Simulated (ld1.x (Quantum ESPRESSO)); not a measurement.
**Nickel: generating and testing a PAW potential**

Do these settings give a usable potential? It is generated, then checked for transferability, scattering, ghosts and hardness.

Program: ld1.x (Quantum ESPRESSO) 7.5. Reference atom: PBEsol, scalar-relativistic, spherical and spin-unpolarised. All values are calculated.

**1. The design**

The settings as typed:

```json
{
 "element": "nickel (Ni, Z = 28)",
 "type": "PAW",
 "frozen core": "[Ne] 3s2",
 "valence charge": "16",
 "reference configuration": "3p6 3d8 4s2 4p0",
 "partial waves": "4s (bound): rcut 2.05, rcutus 2.30 bohr; 4s channel at 0.1 Ry: rcut 2.05, rcutus 2.30 bohr; 3p (bound): rcut 1.10, rcutus 1.16 bohr; 4p (bound, empty): rcut 1.10, rcutus 1.16 bohr; 3d (bound): rcut 1.55, rcutus 1.85 bohr; 3d channel at -0.15 Ry: rcut 1.55, rcutus 1.85 bohr",
 "local potential": "all-electron potential smoothed inside 1.65 bohr (lloc = -1)",
 "core correction": "not asked for",
 "augmentation charge": "BG, radius 1.15 bohr"
}
```

The nodes and maxima of the atom's own shells, from an earlier all-electron run, set the scale for the radii.

All-electron outer shells of the reference configuration (PBEsol, scalar-relativistic, ld1.x):

```
shell  level (eV)  outermost node (bohr)  outermost maximum (bohr)
   2p     -844.17                      –                      0.16
   3s     -110.78                   0.30                      0.64
   3p      -71.25                   0.27                      0.65
   3d       -8.90                      –                      0.63
   4s       -5.66                   0.92                      2.24
   4p       -1.19                   1.00                      3.14
```

**2. Generation**

Input file Ni.in:

```
 &input
   title='Ni', zed=28., rel=1, dft='PBESOL', iswitch=3,
   config='[Ar] 3d8 4s2 4p0',
   nld=3, rlderiv=2.50, eminld=-7.0, emaxld=5.0, deld=0.02
 /
 &inputp
   pseudotype=3, lpaw=.true., tm=.true., lloc=-1, rcloc=1.65,
   nlcc=.false.,
   which_augfun='BG', rmatch_augfun=1.15,
   file_pseudopw='Ni.UPF', file_wfcaegen='ae.wfc', file_wfcncgen='nc.wfc', file_beta='beta', file_chi='chi', file_wfcusgen='us.wfc'
 /
6
4S  1  0   2.00   0.00  2.05  2.30  0.0
4S  1  0   0.00   0.10  2.05  2.30  0.0
3P  2  1   6.00   0.00  1.10  1.16  0.0
4P  3  1   0.00   0.00  1.10  1.16  0.0
3D  3  2   8.00   0.00  1.55  1.85  0.0
3D  3  2   0.00  -0.15  1.55  1.85  0.0
 &test
   configts(1)='3p6 3d8 4s2 4p0'
 /
```

Run with:

```
$ ld1.x < Ni.in > Ni.out
```

What the program wrote to Ni.out (without the banner and most projector matrices):

```text
     Program LD1 v.7.5
     --------------------------- All-electron run ----------------------------

     Ni
     scalar relativistic calculation

     atomic number is 28.00
     dft =PBESOL   lsd =0 sic =0 latt =0  beta=0.20 tr2=1.0E-14
     Exchange-correlation= PBESOL
                           (   1   4  10   8   0   0   0)
     mesh =1195 r(mesh) =  98.77016 a.u. xmin = -7.00 dx = 0.01250
     1 Ry =  13.60569312 eV, c = 137.03599908

     n l     nl                  e(Ry)          e(Ha)          e(eV)
     1 0     1S 1( 2.00)      -603.0081      -301.5041     -8204.3437
     2 0     2S 1( 2.00)       -72.0919       -36.0459      -980.8602
     2 1     2P 1( 6.00)       -62.0452       -31.0226      -844.1684
     3 0     3S 1( 2.00)        -8.1420        -4.0710      -110.7772
     3 1     3P 1( 6.00)        -5.2371        -2.6186       -71.2545
     3 2     3D 1( 8.00)        -0.6542        -0.3271        -8.9004
     4 0     4S 1( 2.00)        -0.4162        -0.2081        -5.6621
     4 1     4P 1( 0.00)        -0.0876        -0.0438        -1.1922

     final scf error:  5.1E-15 reached in  39 iterations

     Etot =   -3038.473244 Ry,   -1519.236622 Ha,  -41340.534517 eV

     Ekin =    3080.334450 Ry,    1540.167225 Ha,   41910.085242 eV
     Encl =   -7295.645835 Ry,   -3647.822917 Ha,  -99262.318363 eV
     Eh   =    1300.641018 Ry,     650.320509 Ha,   17696.122551 eV
     Exc  =    -123.802877 Ry,     -61.901438 Ha,   -1684.423945 eV

     normalization and overlap integrals

     s(1S/1S) =  1.000000  <r> =   0.0541  <r2> =    0.0039  r(max) =   0.0353
     s(2S/2S) =  1.000000  <r> =   0.2451  <r2> =    0.0709  r(max) =   0.2055
     s(2P/2P) =  1.000000  <r> =   0.2154  <r2> =    0.0570  r(max) =   0.1641
     s(3S/3S) =  1.000000  <r> =   0.7406  <r2> =    0.6339  r(max) =   0.6410
     s(3P/3P) =  1.000000  <r> =   0.7790  <r2> =    0.7171  r(max) =   0.6491
     s(3D/3D) =  1.000000  <r> =   1.0113  <r2> =    1.3894  r(max) =   0.6252
     s(4S/4S) =  1.000000  <r> =   2.7945  <r2> =    9.1358  r(max) =   2.2374
     s(4P/4P) =  1.000000  <r> =   4.3319  <r2> =   22.9842  r(max) =   3.1355

     ------------------------ End of All-electron run ------------------------

     --------------------- Generating PAW atomic setup --------------------

      Generating local potential from pseudized AE potential:
      Matching radius rcloc =   1.6500

      Local pseudo, rcloc= 1.637 Estimated cut-off energy=     9.24 Ry

      Computing core charge for PAW:

       r > 0.35 : true rho core
       r < 0.35 : rho core = a sin(br)/r    a=  59.57  b=   7.35

      Integrated core pseudo-charge :   5.76
      Wfc-us  4S rcutus= 2.323  Estimated cut-off energy=     8.32 Ry
      Wfc-us  4S rcutus= 2.323  Estimated cut-off energy=     9.24 Ry
      Wfc-us  3P rcutus= 1.153  Estimated cut-off energy=    62.24 Ry
      Wfc-us  4P rcutus= 1.153  Estimated cut-off energy=   110.80 Ry
      Wfc-us  3D rcutus= 1.855  Estimated cut-off energy=    34.28 Ry
      Wfc-us  3D rcutus= 1.855  Estimated cut-off energy=    52.12 Ry

     Required augmentation: BG   radius:    1.150000
     Message from routine us2paw:
     WARNING: using Bloechl style augmentation functions is not a good idea, as analytical overlap are not implemented in pwscf: use BESSEL or GAUSS instead.
     Message from routine us2paw:
     WARNING: using Bloechl style augmentation functions is not a good idea, as analytical overlap are not implemented in pwscf: use BESSEL or GAUSS instead.
     Message from routine us2paw:
     WARNING: using Bloechl style augmentation functions is not a good idea, as analytical overlap are not implemented in pwscf: use BESSEL or GAUSS instead.
     Message from routine us2paw:
     WARNING: using Bloechl style augmentation functions is not a good idea, as analytical overlap are not implemented in pwscf: use BESSEL or GAUSS instead.
     [... 1 repeated line left out ...]
     WARNING: using Bloechl style augmentation functions is not a good idea, as analytical overlap are not implemented in pwscf: use BESSEL or GAUSS instead.
     [... 1 repeated line left out ...]
     WARNING: using Bloechl style augmentation functions is not a good idea, as analytical overlap are not implemented in pwscf: use BESSEL or GAUSS instead.
     [... 1 repeated line left out ...]
     WARNING: using Bloechl style augmentation functions is not a good idea, as analytical overlap are not implemented in pwscf: use BESSEL or GAUSS instead.
     [... 1 repeated line left out ...]
     WARNING: using Bloechl style augmentation functions is not a good idea, as analytical overlap are not implemented in pwscf: use BESSEL or GAUSS instead.
     [... 1 repeated line left out ...]
     WARNING: using Bloechl style augmentation functions is not a good idea, as analytical overlap are not implemented in pwscf: use BESSEL or GAUSS instead.
     [... 1 repeated line left out ...]
     WARNING: using Bloechl style augmentation functions is not a good idea, as analytical overlap are not implemented in pwscf: use BESSEL or GAUSS instead.
     [... 1 repeated line left out ...]
     WARNING: using Bloechl style augmentation functions is not a good idea, as analytical overlap are not implemented in pwscf: use BESSEL or GAUSS instead.
     [... 1 repeated line left out ...]
     WARNING: using Bloechl style augmentation functions is not a good idea, as analytical overlap are not implemented in pwscf: use BESSEL or GAUSS instead.
     [... 1 repeated line left out ...]
     WARNING: using Bloechl style augmentation functions is not a good idea, as analytical overlap are not implemented in pwscf: use BESSEL or GAUSS instead.
     [... 1 repeated line left out ...]
     WARNING: using Bloechl style augmentation functions is not a good idea, as analytical overlap are not implemented in pwscf: use BESSEL or GAUSS instead.
     [... 1 repeated line left out ...]
     WARNING: using Bloechl style augmentation functions is not a good idea, as analytical overlap are not implemented in pwscf: use BESSEL or GAUSS instead.
     [... 1 repeated line left out ...]
     WARNING: using Bloechl style augmentation functions is not a good idea, as analytical overlap are not implemented in pwscf: use BESSEL or GAUSS instead.
     [... 1 repeated line left out ...]
     WARNING: using Bloechl style augmentation functions is not a good idea, as analytical overlap are not implemented in pwscf: use BESSEL or GAUSS instead.
     [... 1 repeated line left out ...]
     WARNING: using Bloechl style augmentation functions is not a good idea, as analytical overlap are not implemented in pwscf: use BESSEL or GAUSS instead.
     [... 1 repeated line left out ...]
     WARNING: using Bloechl style augmentation functions is not a good idea, as analytical overlap are not implemented in pwscf: use BESSEL or GAUSS instead.
     [... 1 repeated line left out ...]
     WARNING: using Bloechl style augmentation functions is not a good idea, as analytical overlap are not implemented in pwscf: use BESSEL or GAUSS instead.
     [... 1 repeated line left out ...]
     WARNING: using Bloechl style augmentation functions is not a good idea, as analytical overlap are not implemented in pwscf: use BESSEL or GAUSS instead.
     [... 1 repeated line left out ...]
     WARNING: using Bloechl style augmentation functions is not a good idea, as analytical overlap are not implemented in pwscf: use BESSEL or GAUSS instead.
     [... 1 repeated line left out ...]
     WARNING: using Bloechl style augmentation functions is not a good idea, as analytical overlap are not implemented in pwscf: use BESSEL or GAUSS instead.
     [... 1 repeated line left out ...]
     WARNING: using Bloechl style augmentation functions is not a good idea, as analytical overlap are not implemented in pwscf: use BESSEL or GAUSS instead.
     [... 1 repeated line left out ...]
     WARNING: using Bloechl style augmentation functions is not a good idea, as analytical overlap are not implemented in pwscf: use BESSEL or GAUSS instead.
     [... 1 repeated line left out ...]
     WARNING: using Bloechl style augmentation functions is not a good idea, as analytical overlap are not implemented in pwscf: use BESSEL or GAUSS instead.
     Gaussians generated with zeta:    23.396148

     Estimated PAW energy = -345.934761 Ryd

     The PAW screened D coefficients
     0.98581     0.88195     0.00000     0.00000     0.00000     0.00000
     0.88195     0.79016     0.00000     0.00000     0.00000     0.00000
     0.00000     0.00000    -6.25136    -0.94115     0.00000     0.00000
     0.00000     0.00000    -0.94115    -0.24509     0.00000     0.00000
     0.00000     0.00000     0.00000     0.00000    -1.32174    -0.71289
     0.00000     0.00000     0.00000     0.00000    -0.71289    -0.45130

     The PAW descreened D coefficients (US)
    -3.93895    -3.52743     0.00000     0.00000     0.00000     0.00000
    -3.52743    -3.16122     0.00000     0.00000     0.00000     0.00000
     0.00000     0.00000     0.42718    -0.90712     0.00000     0.00000
     0.00000     0.00000    -0.90712    -0.41744     0.00000     0.00000
     0.00000     0.00000     0.00000     0.00000    22.49677    11.85349
     0.00000     0.00000     0.00000     0.00000    11.85349     6.17411

     ------------------- End of pseudopotential generation -------------------

     [... the all-electron block is printed once more ...]


     Computing logarithmic derivative in   2.48821
     Computing logarithmic derivative in   2.48821
     Computing the partial wave expansion
     R is outside the sphere for l=    0 j= 0.00
     R is outside the sphere for l=    0 j= 0.00
     R is outside the sphere for l=    1 j= 0.00
     R is outside the sphere for l=    1 j= 0.00
     R is outside the sphere for l=    2 j= 0.00
     R is outside the sphere for l=    2 j= 0.00

     ---------------------- Testing the pseudopotential ----------------------

     Ni
     scalar relativistic calculation

     atomic number is 28.00   valence charge is 16.00
     dft = SLA  PW   PSX  PSC   lsd =0 sic =0 latt =0  beta=0.20 tr2=1.0E-14
     mesh =1195 r(mesh) =  98.77016 xmin = -7.00 dx = 0.01250

     n l     nl             e AE (Ry)        e PS (Ry)    De AE-PS (Ry)
     2 1     3P   1( 6.00)       -5.23711       -5.23710       -0.00001
     3 2     3D   1( 8.00)       -0.65417       -0.65416       -0.00001
     1 0     4S   1( 2.00)       -0.41616       -0.41616        0.00000
     3 1     4P   1( 0.00)       -0.08762       -0.08762       -0.00000

     eps = 2.8E-15  iter =  6

     Etot =   -3038.473244 Ry,   -1519.236622 Ha,  -41340.534517 eV
     Etotps =  -345.934750 Ry,    -172.967375 Ha,   -4706.682050 eV

     Ekin =     316.703358 Ry,     158.351679 Ha,    4308.968698 eV
     Encl =    -764.619989 Ry,    -382.309995 Ha,  -10403.184930 eV
     Ehrt =     225.784773 Ry,     112.892386 Ha,    3071.958329 eV
     Ecxc =    -123.802891 Ry,     -61.901446 Ha,   -1684.424147 eV

     ---------------------- End of pseudopotential test ----------------------
```

It took 1.8 s on 1 thread of Neoverse-V2, shared host. This counts the later configuration tests of the new file too.

All-electron and pseudo partial waves u(r) = r·R(r), from the program's wave files:

| r (bohr) | 4s AE | 4s PS | 3p AE | 3p PS |
| --- | --- | --- | --- | --- |
| 0.115 | 0.1203 | 0.0496 | -0.6338 | 0.0787 |
| 0.230 | 0.1112 | 0.0991 | -0.2635 | 0.2912 |
| 0.345 | -0.0970 | 0.1480 | 0.4545 | 0.5750 |
| 0.460 | -0.2429 | 0.1963 | 0.9635 | 0.8502 |
| 0.575 | -0.2747 | 0.2437 | 1.1896 | 1.0473 |
| 0.690 | -0.2204 | 0.2898 | 1.2121 | 1.1279 |
| 0.805 | -0.1187 | 0.3345 | 1.1214 | 1.0936 |
| 0.920 | 0.0014 | 0.3774 | 0.9814 | 0.9788 |
| 1.035 | 0.1220 | 0.4183 | 0.8296 | 0.8304 |
| 1.150 | 0.2335 | 0.4568 | 0.6855 | 0.6855 |
| 1.265 | 0.3313 | 0.4925 | 0.5574 | 0.5574 |
| 1.380 | 0.4140 | 0.5253 | 0.4482 | 0.4482 |
| 1.495 | 0.4817 | 0.5547 | 0.3575 | 0.3575 |
| 1.610 | 0.5355 | 0.5805 | 0.2833 | 0.2833 |
| 1.725 | 0.5769 | 0.6023 | 0.2235 | 0.2235 |
| 1.840 | 0.6072 | 0.6200 | 0.1757 | 0.1757 |
| 1.955 | 0.6279 | 0.6334 | 0.1377 | 0.1377 |
| 2.070 | 0.6405 | 0.6422 | 0.1077 | 0.1077 |
| 2.185 | 0.6461 | 0.6463 | 0.0841 | 0.0841 |
| 2.300 | 0.6458 | 0.6458 | 0.0655 | 0.0655 |
| 2.415 | 0.6405 | 0.6405 | 0.0510 | 0.0510 |
| 2.530 | 0.6312 | 0.6312 | 0.0397 | 0.0397 |
| 2.645 | 0.6186 | 0.6186 | 0.0308 | 0.0308 |
| 2.760 | 0.6033 | 0.6033 | 0.0239 | 0.0239 |
| 2.875 | 0.5859 | 0.5859 | 0.0185 | 0.0185 |
| 2.990 | 0.5668 | 0.5668 | 0.0144 | 0.0144 |

(Part 1 of 2 ends here.)
